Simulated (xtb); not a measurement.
**CH3BrCl2Ga− (SMILES Cl[CH2][GaH-]([Cl])[Br]) at GFN2-xTB**

Aim: the vertical ionisation energy of CH3BrCl2Ga− at GFN2-xTB, from 2 runs. 

Program for the calculation: xtb 6.7.1.

3 further runs of the same task are left out: 3 set aside as unsound or not needed.

### Step 1. The structure to begin with

CH3BrCl2Ga− has 8 atoms, charge -1, and is taken as a singlet. As SMILES, `Cl[CH2][GaH-]([Cl])[Br]`. Geometry: a GFN2-xTB relaxation, a rough one for these elements and not checked as a minimum. This is one conformer, not always the lowest.

Bond lengths: Cl1–C2 1.799 Å, C2–Ga3 2.066 Å, Ga3–Cl4 2.133 Å, Ga3–Br5 2.321 Å, C2–H6 1.095 Å, C2–H7 1.095 Å, Ga3–H8 1.583 Å. Some angles: Cl1–C2–Ga3 104.9°, C2–Ga3–Cl4 112.1°, C2–Ga3–Br5 108.6°, Cl4–Ga3–Br5 110.9°, Cl1–C2–H6 105.4°, Cl1–C2–H7 105.4°, Ga3–C2–H6 117.4°, Ga3–C2–H7 115.7°, C2–Ga3–H8 110.6°, Cl4–Ga3–H8 109.8°.

### Step 2. Energy and gradient at GFN2-xTB

Input file in.coord:

```
$coord angs
    -1.7995100     0.2038500     1.2951900  Cl
    -0.0110400     0.2324200     1.1047000  C
     0.3193300    -0.2562200    -0.8757600  Ga
    -0.6801200    -2.0554800    -1.4363900  Cl
    -0.3714200     1.5203500    -2.2005100  Br
     0.3008700     1.2285600     1.4369400  H
     0.3719500    -0.4829100     1.8402800  H
     1.8699500    -0.3905700    -1.1644400  H
$end
```

The run is started by

```console
$ xtb in.coord --gfn2 --grad -c -1 -P 1 > out.txt 2> xtb.err
```

The log of the run:

```text
* xtb version 6.7.1
[...]
          :  # basis functions                  47          :
[...]
          :  # electrons                        32          :
[...]
          :  Hamiltonian                  GFN2-xTB          :
[...]
          :  net charge                         -1          :
          :  unpaired electrons                  0          :
[...]
   *** convergence criteria satisfied after 17 iterations ***
[...]
         ::                     SUMMARY                     ::
         :::::::::::::::::::::::::::::::::::::::::::::::::::::
         :: total energy             -18.459764736676 Eh    ::
         :: gradient norm              0.000348668723 Eh/a0 ::
         :: HOMO-LUMO gap              6.157538749692 eV    ::
         ::.................................................::
         :: SCC energy               -18.508667055490 Eh    ::
         :: -> isotropic ES            0.103856809337 Eh    ::
         :: -> anisotropic ES         -0.015760597569 Eh    ::
         :: -> anisotropic XC         -0.032237474642 Eh    ::
         :: -> dispersion             -0.008519476347 Eh    ::
         :: repulsion energy           0.048902318813 Eh    ::
         :: add. restraining           0.000000000000 Eh    ::
         :: total charge              -1.000000000000 e     ::
         :::::::::::::::::::::::::::::::::::::::::::::::::::::
[...]
        16        2.0000           -0.2552660              -6.9461 (HOMO)
        17                         -0.0289806              -0.7886 (LUMO)
[...]
     #   Z          covCN         q      C6AA      α(0)
     1  17 Cl       1.020    -0.238   106.701    15.803
     2   6 C        3.579     0.002    21.273     6.698
     3  31 Ga       3.481    -0.180   223.576    33.532
     4  17 Cl       0.792    -0.260   107.270    15.844
     5  35 Br       0.816    -0.203   190.367    22.245
     6   1 H        0.924     0.009     2.899     2.663
     7   1 H        0.924    -0.000     3.063     2.737
     8   1 H        0.896    -0.131     6.819     4.086
[...]
     #   Z sym  total        # sym  WBO       # sym  WBO       # sym  WBO
 ---------------------------------------------------------------------------
     1  17 Cl   1.059 --     2 C    0.909     3 Ga   0.131
     2   6 C    3.775 --     7 H    0.960     6 H    0.960     1 Cl   0.909
                             3 Ga   0.771
     3  31 Ga   4.062 --     4 Cl   1.157     5 Br   1.155     8 H    0.787
                             2 C    0.771     1 Cl   0.131
     4  17 Cl   1.298 --     3 Ga   1.157
     5  35 Br   1.300 --     3 Ga   1.155
     6   1 H    1.000 --     2 C    0.960
     7   1 H    1.000 --     2 C    0.960
     8   1 H    0.983 --     3 Ga   0.787
 ---------------------------------------------------------------------------
[...]
molecular dipole:
                 x           y           z       tot (Debye)
 q only:        0.716       0.542       1.582
   full:        1.312      -0.959       2.971       8.608
molecular quadrupole (traceless):
[...]
          | TOTAL ENERGY              -18.459764736676 Eh   |
          | GRADIENT NORM               0.000348668723 Eh/α |
          | HOMO-LUMO GAP               6.157538749692 eV   |
           -------------------------------------------------
[...]
```

Standard error:

```text
normal termination of xtb
```

Run time: 0.047 s. Hardware: 1 thread of Intel Xeon Platinum 8559C (Emerald Rapids), shared host.

### Step 3. Doublet neutral CH3BrCl2Ga, same level

Input file input.xyz:

```xyz
8
start
Cl    -1.79951     0.20385     1.29519
C     -0.01104     0.23242     1.10470
Ga     0.31933    -0.25622    -0.87576
Cl    -0.68012    -2.05548    -1.43639
Br    -0.37142     1.52035    -2.20051
H      0.30087     1.22856     1.43694
H      0.37195    -0.48291     1.84028
H      1.86995    -0.39057    -1.16444
```

The run is started by

```console
$ xtb --json -c 0 --uhf 1 --grad -- input.xyz > out.txt 2> xtb.err
```

The log of the run, shortened:

```text
* xtb version 6.7.1
[...]
          :  # basis functions                  47          :
[...]
          :  # electrons                        31          :
[...]
          :  Hamiltonian                  GFN2-xTB          :
[...]
          :  net charge                          0          :
          :  unpaired electrons                  1          :
[...]
   *** convergence criteria satisfied after 27 iterations ***
[...]
         ::                     SUMMARY                     ::
         :::::::::::::::::::::::::::::::::::::::::::::::::::::
         :: total energy             -18.110336988415 Eh    ::
         :: gradient norm              0.045518064257 Eh/a0 ::
         :: HOMO-LUMO gap              6.236693447535 eV    ::
         ::.................................................::
         :: SCC energy               -18.159239307229 Eh    ::
         :: -> isotropic ES            0.018679304264 Eh    ::
         :: -> anisotropic ES         -0.002099982028 Eh    ::
         :: -> anisotropic XC         -0.015024812025 Eh    ::
         :: -> dispersion             -0.007459758256 Eh    ::
         :: repulsion energy           0.048902318813 Eh    ::
         :: add. restraining           0.000000000000 Eh    ::
         :: total charge              -0.000000000000 e     ::
         :::::::::::::::::::::::::::::::::::::::::::::::::::::
[...]
        16        1.1954           -0.4406346             -11.9903 (HOMO)
        17                         -0.2114404              -5.7536 (LUMO)
[...]
molecular dipole:
                 x           y           z       tot (Debye)
 q only:        0.340       0.488       1.160
   full:        0.474      -0.715       2.106       5.781
molecular quadrupole (traceless):
[...]
          | TOTAL ENERGY              -18.110336988415 Eh   |
          | GRADIENT NORM               0.045518064257 Eh/α |
          | HOMO-LUMO GAP               6.236693447535 eV   |
           -------------------------------------------------
[...]
```

Standard error:

```text
normal termination of xtb
```

Run time: 0.047 s. Hardware: 1 thread of Intel Xeon Platinum 8559C (Emerald Rapids), shared host.

### Step 4. What came out

At GFN2-xTB:

| quantity | value |
| --- | --- |
| singlet CH3BrCl2Ga−: total energy | -18.45976 Eh |
| singlet CH3BrCl2Ga−: HOMO energy | -6.95 eV |
| singlet CH3BrCl2Ga−: LUMO energy | -0.79 eV |
| singlet CH3BrCl2Ga−: HOMO–LUMO gap | 6.16 eV |
| singlet CH3BrCl2Ga−: dispersion energy | -22.37 kJ/mol |
| singlet CH3BrCl2Ga−: largest force on an atom | 0.010 eV/Å |
| singlet CH3BrCl2Ga−: mean polarisability (D4 model) | 103.6 bohr³ |
| doublet neutral CH3BrCl2Ga: total energy | -18.11034 Eh |
| doublet neutral CH3BrCl2Ga: dipole moment | 5.78 D |
| doublet neutral CH3BrCl2Ga: HOMO energy (partly filled) | -11.99 eV |
| doublet neutral CH3BrCl2Ga: LUMO energy | -5.75 eV |
| doublet neutral CH3BrCl2Ga: dispersion energy | -19.59 kJ/mol |
| doublet neutral CH3BrCl2Ga: largest force on an atom | 1.813 eV/Å |
| doublet neutral CH3BrCl2Ga: mean polarisability (D4 model) | 99.4 bohr³ |
| vertical detachment energy (to the doublet neutral) | 9.508 eV |

Removing an electron at fixed nuclei costs 9.51 eV (219 kcal/mol). No empirical shift is applied, and without it xTB methods put this difference several eV too high. Mulliken charges (singlet CH3BrCl2Ga−) run from -0.26 on Cl4 to +0.01 on H6.
